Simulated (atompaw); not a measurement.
# Changing the settings of a PAW (atompaw) potential for Nd

One potential is built and tested. Then one design choice at a time is changed, to learn what it costs or gains.

Method: atompaw 4.2.0.5, LDA (PW92), scalar-relativistic.

4 further runs of the same task are left out: 4 set aside as unsound or not needed.

## (1) Starting point

The settings as typed:

| Property | Result |
| --- | --- |
| element | neodymium (Nd, Z = 60) |
| type | PAW |
| frozen core | [Kr] 4d10 4f3 |
| valence charge | 11 |
| reference configuration | 5s2 5p6 5d1.5 6s1.5 6p0 |
| partial waves | 5s (bound): rc 2.40 bohr; 6s (bound): rc 3.00 bohr; 5p (bound): rc 2.20 bohr; 6p (bound, empty): rc 2.75 bohr; 5d (bound): rc 3.00 bohr; 5d channel at 3.3 Ry: rc 3.00 bohr |
| local potential | bessel scheme, radius 2.75 bohr |
| core correction | smooth core density matched at 1.70 bohr |
| augmentation charge | besselshape compensation charge, radius 2.70 bohr; PAW radius 3.00 bohr; waves and projectors: custom polynom vanderbiltortho |

The nodes and maxima of the atom's own shells, from an earlier all-electron run, set the scale for the radii.

All-electron outer shells of the reference configuration (LDA (PW92), scalar-relativistic, ld1.x):

```
shell  level (eV)  outermost node (bohr)  outermost maximum (bohr)
   4d     -122.21                   0.29                      0.62
   5s      -43.01                   0.72                      1.31
   5p      -23.99                   0.77                      1.46
   4f       -6.30                      –                      0.65
   6s       -3.75                   1.74                      3.60
   5d       -2.57                   0.87                      2.13
   6p       -1.27                   2.08                      4.92
```

## (2) The first potential

File Nd.input:

```
Nd 60
LDA-PW scalarrelativistic loggrid 2001 logderivrange -5 5 251
6 6 5 4 0 0
6 0 1.5
6 1 0
5 2 1.5
4 3 3
0 0 0
c
c
c
c
v
v
c
c
c
v
v
c
c
v
c
2
3.00 2.70 2.75 1.70
n
n
y
3.3
n
custom polynom vanderbiltortho besselshape
bessel
2.40
3.00
2.20
2.75
3.00
3.00
PWSCFOUT
UPFDX 0.0125d0 UPFXMIN -7.d0 UPFZMESH 60.d0
END
```

On the command line:

```bash
atompaw < Nd.input > Nd.log
```

What the program wrote to the file Nd (summary file):

```text
 Completed calculations for Nd (AE)

 Exchange-correlation type: LDA, Perdew-Wang correlation

 Radial integration grid is logarithmic 
 r0 =   1.1230283E-04 h =   6.7381698E-03   n =      2001 rmax =   8.0000000E+01

 Scalar relativistic calculation

 AEatom converged in  37 iterations
   nz     =  60.00
   delta  =       7.912151651038E-17

 All Electron Orbital energies:         
  n  l      occupancy      energy
  1  0      2.0000000E+00 -3.1873150E+03
  2  0      2.0000000E+00 -5.1596165E+02
  3  0      2.0000000E+00 -1.1229659E+02
  4  0      2.0000000E+00 -2.2650333E+01
  5  0      2.0000000E+00 -3.1612123E+00
  6  0      1.5000000E+00 -2.7538727E-01
  2  1      6.0000000E+00 -4.6149271E+02
  3  1      6.0000000E+00 -9.5118416E+01
  4  1      6.0000000E+00 -1.7008307E+01
  5  1      6.0000000E+00 -1.7630353E+00
  6  1      0.0000000E+00 -9.3194059E-02
  3  2      1.0000000E+01 -7.1224042E+01
  4  2      1.0000000E+01 -8.9822791E+00
  5  2      1.5000000E+00 -1.8886235E-01
  4  3      3.0000000E+00 -4.6324875E-01

 Total energy
   Total                    :   -19234.01665947720539

 ---
 Completed calculations for Nd (SC)

 Exchange-correlation type: LDA, Perdew-Wang correlation

 Radial integration grid is logarithmic 
 r0 =   1.1230283E-04 h =   6.7381698E-03   n =      2001 rmax =   8.0000000E+01

 Scalar relativistic calculation

 SCatom converged in   2 iterations
   nz     =  60.00
   delta  =       9.271685355458E-17

 Valence Electron Orbital energies:         
  n  l      occupancy      energy
   5  0      2.0000000E+00 -3.1612123E+00
   6  0      1.5000000E+00 -2.7538727E-01
   5  1      6.0000000E+00 -1.7630353E+00
   6  1      0.0000000E+00 -9.3194059E-02
   5  2      1.5000000E+00 -1.8886235E-01

 Total energy
   Total                    :   -19234.01665948051959
   Valence                  :     -485.06582461756756

 PAW parameters: 
       lmax =            2
         rc =    3.0056744871783279     
        irc =         1514
   rc_shape =    2.7167205624869455     
    rc_vloc =    2.7535813409735836     
    rc_core =    1.7065389179701875     
   Vloc: truncated form - Vps(r)=A.sin(qr)/r for r<rc
   Projector type: polynomial pseudization + Vanderbilt ortho.
   Bessel compensation charge shape zeroed at   2.7167E+00

 Number of basis functions     6
 No.   n  nodes  l      Energy         Cp coeff         Occ
  1    5    4    0   -0.3161212E+01 -0.6759074E-01  0.2000000E+01
  2    6    5    0   -0.2753873E+00  0.2135102E+02  0.1500000E+01
  3    5    3    1   -0.1763035E+01  0.2472009E+01  0.6000000E+01
  4    6    4    1   -0.9319406E-01  0.1382898E+03  0.0000000E+00
  5    5    2    2   -0.1888623E+00 -0.4012491E+01  0.1500000E+01
  6  999    3    2    0.3300000E+01  0.6570446E+01  0.0000000E+00

 Eigenvalues of overlap operator (in the basis of projectors):
    1        4.62003507E-01
    2        7.51111239E-01
    3        1.97530907E+00
    4        2.30114007E+01
    5        2.34833169E+01
    6        8.19933253E+02

 Orbital leakage outside PAW augmentation regions
   orb  is_core?  %out_of_sphere
   1 0    T           0.00
   2 0    T           0.00
   3 0    T           0.00
   4 0    T           0.00
   5 0    F           0.62
   6 0    F          80.98
   2 1    T           0.00
   3 1    T           0.00
   4 1    T           0.00
   5 1    F           3.06
   6 1    F          94.72
   3 2    T           0.00
   4 2    T           0.00
   5 2    F          40.75
   4 3    T           1.01

 Summary of PAW energies
   Total valence energy     :   -485.06582276148902
   Smooth energy            :     32.89054211043518
   One center               :   -517.95636487192417
   Smooth kinetic           :     19.38098558459496
   Vloc energy              :     19.91446280407944
   Smooth exch-corr         :    -13.73473162789639
   One-center xc            :   -416.10532501278840
```

Wall time 16 s (1 thread, shared host).

All-electron and pseudo partial waves u(r) = r·R(r), from the program's wave files:

```tsv
r (bohr)	5d AE	5d PS
0.115	0.1519	0.0003
0.231	0.0944	0.0026
0.346	-0.1137	0.0087
0.462	-0.2448	0.0202
0.577	-0.2556	0.0381
0.692	-0.1834	0.0631
0.808	-0.0694	0.0957
0.923	0.0553	0.1351
1.038	0.1747	0.1805
1.154	0.2815	0.2310
1.269	0.3705	0.2839
1.385	0.4433	0.3383
1.500	0.4994	0.3910
1.615	0.5417	0.4404
1.731	0.5721	0.4849
1.846	0.5922	0.5223
1.962	0.6041	0.5522
2.077	0.6091	0.5734
2.192	0.6087	0.5863
2.308	0.6041	0.5916
2.423	0.5961	0.5900
2.538	0.5855	0.5831
2.654	0.5729	0.5722
2.769	0.5589	0.5588
2.885	0.5438	0.5438
3.000	0.5281	0.5281
```

## (3) Scattering by logarithmic derivatives

Taken from the files of the generation run. The phase is arctan(r·u′/u) with u = r·R, unwrapped, with energies in Ry. A pole is an energy at which the radial function vanishes at the test radius. The pseudo phase is shifted by a multiple of π to meet the all-electron one at the reference energy. Levels narrower than the energy grid can be missing from the poles. The last column is the largest difference on the grid between −1 and +1 Ry.

| channel | radius (bohr) | reference (Ry) | poles AE | poles PS | window around the reference with phases within 0.05 rad (Ry) | largest difference near zero (rad) |
| --- | --- | --- | --- | --- | --- | --- |
| s | 3.01 | -0.28 | -3.10, 2.55 | -3.10, 2.43 | below 3.9 | 0.005 |
| p | 3.01 | -0.09 | -1.59, 3.78 | -1.59, 3.79 | the whole range | 0.002 |
| d | 3.01 | -0.19 | 0.58 | 0.59 | the whole range | 0.002 |

Phases (rad) along the scan:

```tsv
E (Ry)	s AE	s PS	d AE	d PS
-5.00	1.400	1.400	1.418	1.418
-4.52	1.386	1.386	1.409	1.410
-4.04	1.364	1.363	1.399	1.400
-3.56	1.308	1.308	1.386	1.387
-3.08	-1.601	-1.601	1.371	1.371
-2.60	-1.761	-1.762	1.349	1.351
-2.12	-1.810	-1.810	1.320	1.321
-1.64	-1.863	-1.863	1.272	1.274
-1.16	-1.943	-1.943	1.182	1.184
-0.68	-2.097	-2.097	0.917	0.919
-0.20	-2.510	-2.510	-0.626	-0.626
0.28	-3.620	-3.624	-1.442	-1.441
0.76	-4.292	-4.297	-1.621	-1.619
1.24	-4.513	-4.518	-1.725	-1.722
1.72	-4.615	-4.622	-1.835	-1.832
2.20	-4.678	-4.687	-2.029	-2.024
2.68	-4.724	-4.737	-2.617	-2.608
3.16	-4.763	-4.783	-3.897	-3.896
3.64	-4.801	-4.836	-4.364	-4.364
4.12	-4.845	-4.914	-4.522	-4.520
4.60	-4.903	-5.080	-4.602	-4.598
```

## (4) Plane-wave convergence, by spherical Bessel functions

This step uses the generator's waves and projectors in a separate script. Basis: spherical Bessel functions vanishing at 20 bohr, q² up to the cutoff; potential fixed at the reference.

All-electron valence levels (Ry): 5s -3.1612, 6s -0.2754, 5p -1.7630, 6p -0.0932, 5d -0.1889. The lowest levels of each channel (Ry) by cutoff; the last column sums, over occupied levels, occupation times the distance from the level at 400 Ry. A positive value at high cutoff is not a bound level.

```tsv
cutoff (Ry)	s #1	s #2	p #1	p #2	d #1	f #1	Σ f·Δε (mRy)
8	-3.1590	-0.2752	-1.6721	-0.0924	-0.1862	0.0941	554.7
10	-3.1606	-0.2753	-1.7422	-0.0930	-0.1884	0.0941	127.2
12	-3.1606	-0.2754	-1.7595	-0.0930	-0.1885	0.0941	23.3
15	-3.1609	-0.2754	-1.7625	-0.0931	-0.1886	0.0941	4.6
18	-3.1612	-0.2754	-1.7625	-0.0931	-0.1888	0.0941	3.5
21	-3.1612	-0.2754	-1.7627	-0.0931	-0.1888	0.0941	2.3
25	-3.1612	-0.2754	-1.7630	-0.0931	-0.1888	0.0941	0.6
30	-3.1612	-0.2754	-1.7630	-0.0931	-0.1889	0.0941	0.2
35	-3.1612	-0.2754	-1.7630	-0.0931	-0.1889	0.0941	0.1
400	-3.1612	-0.2754	-1.7630	-0.0931	-0.1889	0.0941	0.0
```

The sum stays within 10 mRy from 15 Ry and within 1 mRy from 25 Ry. The sum leaves out empty levels, which can need more. Ghost test: no level below the all-electron spectrum of its channel (s, p, d, f tested).

## (5) Changed: functional PBE

Nd.input: that of step 2 with these lines changed.

```diff
@@ -1,3 +1,3 @@
 Nd 60
-LDA-PW scalarrelativistic loggrid 2001 logderivrange -5 5 251
+GGA-PBE scalarrelativistic loggrid 2001 logderivrange -5 5 251
 6 6 5 4 0 0
```

On the command line:

```bash
atompaw < Nd.input > Nd.log
```

Output in the file Nd (summary file):

```text
 Completed calculations for Nd (AE)

 Exchange-correlation type: GGA, Perdew-Burke-Ernzerhof

 Radial integration grid is logarithmic 
 r0 =   1.1230283E-04 h =   6.7381698E-03   n =      2001 rmax =   8.0000000E+01

 Scalar relativistic calculation

 AEatom converged in  44 iterations
   nz     =  60.00
   delta  =       3.706341922176E-15

 All Electron Orbital energies:         
  n  l      occupancy      energy
  1  0      2.0000000E+00 -3.1904983E+03
  2  0      2.0000000E+00 -5.1639453E+02
  3  0      2.0000000E+00 -1.1242714E+02
  4  0      2.0000000E+00 -2.2709733E+01
  5  0      2.0000000E+00 -3.1505081E+00
  6  0      1.5000000E+00 -2.6376563E-01
  2  1      6.0000000E+00 -4.6163955E+02
  3  1      6.0000000E+00 -9.5162227E+01
  4  1      6.0000000E+00 -1.7044140E+01
  5  1      6.0000000E+00 -1.7565735E+00
  6  1      0.0000000E+00 -8.7868469E-02
  3  2      1.0000000E+01 -7.1216764E+01
  4  2      1.0000000E+01 -8.9879473E+00
  5  2      1.5000000E+00 -1.7868216E-01
  4  3      3.0000000E+00 -4.4618343E-01

 Total energy
   Total                    :   -19247.79500123125399

 ---
 Completed calculations for Nd (SC)

 Exchange-correlation type: GGA, Perdew-Burke-Ernzerhof

 Radial integration grid is logarithmic 
 r0 =   1.1230283E-04 h =   6.7381698E-03   n =      2001 rmax =   8.0000000E+01

 Scalar relativistic calculation

 SCatom converged in   4 iterations
   nz     =  60.00
   delta  =       1.005212533115E-14

 Valence Electron Orbital energies:         
  n  l      occupancy      energy
   5  0      2.0000000E+00 -3.1505081E+00
   6  0      1.5000000E+00 -2.6376563E-01
   5  1      6.0000000E+00 -1.7565735E+00
   6  1      0.0000000E+00 -8.7868469E-02
   5  2      1.5000000E+00 -1.7868216E-01

 Total energy
   Total                    :   -19247.79500124707556
   Valence                  :     -498.93986051288084

 PAW parameters: 
       lmax =            2
         rc =    3.0056744871783279     
        irc =         1514
   rc_shape =    2.7167205624869455     
    rc_vloc =    2.7535813409735836     
    rc_core =    1.7065389179701875     
   Vloc: truncated form - Vps(r)=A.sin(qr)/r for r<rc
   Projector type: polynomial pseudization + Vanderbilt ortho.
   Bessel compensation charge shape zeroed at   2.7167E+00

 Number of basis functions     6
 No.   n  nodes  l      Energy         Cp coeff         Occ
  1    5    4    0   -0.3150508E+01 -0.6464353E-01  0.2000000E+01
  2    6    5    0   -0.2637656E+00  0.2248110E+02  0.1500000E+01
  3    5    3    1   -0.1756573E+01  0.2499504E+01  0.6000000E+01
  4    6    4    1   -0.8786847E-01  0.1508391E+03  0.0000000E+00
  5    5    2    2   -0.1786822E+00 -0.3832526E+01  0.1500000E+01
  6  999    3    2    0.3300000E+01  0.6652610E+01  0.0000000E+00

 Eigenvalues of overlap operator (in the basis of projectors):
    1        4.53877766E-01
    2        7.43719702E-01
    3        1.99331968E+00
    4        2.29044469E+01
    5        2.46048233E+01
    6        8.83393449E+02

 Orbital leakage outside PAW augmentation regions
   orb  is_core?  %out_of_sphere
   1 0    T           0.00
   2 0    T           0.00
   3 0    T           0.00
   4 0    T           0.00
   5 0    F           0.62
   6 0    F          81.76
   2 1    T           0.00
   3 1    T           0.00
   4 1    T           0.00
   5 1    F           3.02
   6 1    F          95.08
   3 2    T           0.00
   4 2    T           0.00
   5 2    F          40.88
   4 3    T           1.02

 Summary of PAW energies
   Total valence energy     :   -498.93985840008929
   Smooth energy            :     33.34128161179891
   One center               :   -532.28114001188817
   Smooth kinetic           :     19.50684342373937
   Vloc energy              :     20.49246045009164
   Smooth exch-corr         :    -13.99391427784954
   One-center xc            :   -429.67605094221506
```

Run time: 27 s. Hardware: 1 thread, shared host.

With this change the loose cutoff stays at 15 Ry and there is no bound ghost.

## (6) Changed: waves 6p (bound, empty): rc 1.52 bohr

Nd.input: that of step 5 with these lines changed.

```diff
@@ -1,3 +1,3 @@
 Nd 60
-GGA-PBE scalarrelativistic loggrid 2001 logderivrange -5 5 251
+LDA-PW scalarrelativistic loggrid 2001 logderivrange -5 5 251
 6 6 5 4 0 0
@@ -35,3 +35,3 @@
 2.20
-2.75
+1.52
 3.00
```

On the command line:

```bash
atompaw < Nd.input > Nd.log
```

The output, the file Nd (summary file):

```text
 Completed calculations for Nd (AE)

 Exchange-correlation type: LDA, Perdew-Wang correlation

 Radial integration grid is logarithmic 
 r0 =   1.1230283E-04 h =   6.7381698E-03   n =      2001 rmax =   8.0000000E+01

 Scalar relativistic calculation

 AEatom converged in  37 iterations
   nz     =  60.00
   delta  =       7.912151651038E-17

[... all-electron levels as in step 2 ...]

 Total energy
   Total                    :   -19234.01665947720539

 ---
 Completed calculations for Nd (SC)

 Exchange-correlation type: LDA, Perdew-Wang correlation

 Radial integration grid is logarithmic 
 r0 =   1.1230283E-04 h =   6.7381698E-03   n =      2001 rmax =   8.0000000E+01

 Scalar relativistic calculation

 SCatom converged in   2 iterations
   nz     =  60.00
   delta  =       9.271685355458E-17

 Valence Electron Orbital energies:         
  n  l      occupancy      energy
   5  0      2.0000000E+00 -3.1612123E+00
   6  0      1.5000000E+00 -2.7538727E-01
   5  1      6.0000000E+00 -1.7630353E+00
   6  1      0.0000000E+00 -9.3194059E-02
   5  2      1.5000000E+00 -1.8886235E-01

 Total energy
   Total                    :   -19234.01665948051959
   Valence                  :     -485.06582461756756

 PAW parameters: 
       lmax =            2
         rc =    3.0056744871783279     
        irc =         1514
   rc_shape =    2.7167205624869455     
    rc_vloc =    2.7535813409735836     
    rc_core =    1.7065389179701875     
   Vloc: truncated form - Vps(r)=A.sin(qr)/r for r<rc
   Projector type: polynomial pseudization + Vanderbilt ortho.
   Bessel compensation charge shape zeroed at   2.7167E+00

 Number of basis functions     6
 No.   n  nodes  l      Energy         Cp coeff         Occ
  1    5    4    0   -0.3161212E+01 -0.6759074E-01  0.2000000E+01
  2    6    5    0   -0.2753873E+00  0.2135102E+02  0.1500000E+01
  3    5    3    1   -0.1763035E+01 -0.5689408E+01  0.6000000E+01
  4    6    4    1   -0.9319406E-01 -0.1542640E+03  0.0000000E+00
  5    5    2    2   -0.1888623E+00 -0.4012491E+01  0.1500000E+01
  6  999    3    2    0.3300000E+01  0.6570446E+01  0.0000000E+00

 Eigenvalues of overlap operator (in the basis of projectors):
    1        4.62003507E-01
    2        1.09219633E+00
    3        1.97530907E+00
    4        2.30114007E+01
    5        2.34833169E+01
    6        2.67821500E+03

 Orbital leakage outside PAW augmentation regions
   orb  is_core?  %out_of_sphere
   1 0    T           0.00
   2 0    T           0.00
   3 0    T           0.00
   4 0    T           0.00
   5 0    F           0.62
   6 0    F          80.98
   2 1    T           0.00
   3 1    T           0.00
   4 1    T           0.00
   5 1    F           3.06
   6 1    F          94.72
   3 2    T           0.00
   4 2    T           0.00
   5 2    F          40.75
   4 3    T           1.01

 Summary of PAW energies
   Total valence energy     :   -485.06582276148890
   Smooth energy            :     32.89054211043525
   One center               :   -517.95636487192417
   Smooth kinetic           :     19.38098558459496
   Vloc energy              :     19.91446280407950
   Smooth exch-corr         :    -13.73473162789639
   One-center xc            :   -416.10532501278840
```

It took 19 s on 1 thread, shared host.

Against the first potential, the loose cutoff stays at 15 Ry and there is no bound ghost.

## (7) All runs side by side

Cutoffs, loose and tight: the cutoffs (Ry, on a coarse ladder) from which the occupation-weighted sum of valence levels, in a spherical-Bessel basis at the reference potential, stays within 10 and 1 mRy of its value at 400 Ry; empty and scattering waves don't count. The number of plane waves in a given cell goes as the cutoff to the power 3/2; it is given for the loose cutoff, relative to the first potential. The phase difference is the largest within 1 Ry of zero, over the channels with partial waves. The table holds 4 more runs of the series, not printed above.

```tsv
change	outcome	cutoff, loose	cutoff, tight	plane waves, relative	bound ghosts	phase difference near zero (rad)	lowest overlap eigenvalue (Bessel basis)
first potential	generated	15 Ry	25 Ry	1.00	none	0.005	0.605
functional PBE	generated	15 Ry	25 Ry	1.00	none	0.005	0.600
waves 6p (bound, empty): rc 1.52 bohr	generated	15 Ry	25 Ry	1.00	none	0.007	0.605
augmentation besselshape compensation charge, radius 2.70 bohr; PAW radius 3.00 bohr; waves and projectors: modrrkj vanderbiltortho	generated	15 Ry	25 Ry	1.00	none	0.005	0.784
core [Kr] 4d10, valence charge 14; reference 4f4 5s2 5p6 5d0 6s1 6p1; waves now 5s (bound): rc 1.85 bohr; 6s (bound): rc 2.70 bohr; 5p (bound): rc 2.70 bohr; 6p (bound): rc 3.00 bohr; 5d (bound, empty): rc 3.00 bohr; 5d channel at 0.2 Ry: rc 3.00 bohr; 4f (bound): rc 1.40 bohr; 4f channel at 0.1 Ry: rc 1.40 bohr; local potential bessel scheme, radius 2.65 bohr; core correction smooth core density matched at 2.55 bohr (was smooth core density matched at 1.70 bohr); augmentation besselshape compensation charge, radius 2.85 bohr; PAW radius 3.00 bohr; waves and projectors: custom polynom vanderbiltortho	generated	90 Ry	160 Ry	14.70	none	0.015	0.691
all radii scaled by 0.92 (s 2.20, p 2.02, d 2.74 bohr); local potential bessel scheme, radius 2.52 bohr; augmentation besselshape compensation charge, radius 2.48 bohr; PAW radius 2.74 bohr; waves and projectors: custom polynom vanderbiltortho; core correction smooth core density matched at 1.56 bohr	generated	15 Ry	25 Ry	1.00	none	0.010	0.627
waves 5s (bound): rc 1.72 bohr	generated	18 Ry	30 Ry	1.31	none	0.004	0.648
```

5 of the potentials share the lowest cutoff, 15 Ry; the highest cutoff read, 90 Ry, costs 14.7 times the plane waves.

The first potential by itself. By its cutoff, 15 Ry for the looser tolerance, it is soft on the atom at that tolerance. The slowest occupied level is 5p: taken alone it needs 15 Ry to come within 1 mRy, against 10 Ry for 5s. No bound ghost shows below the valence levels. Near zero energy the phases of the channels with partial waves agree within 0.005 rad.
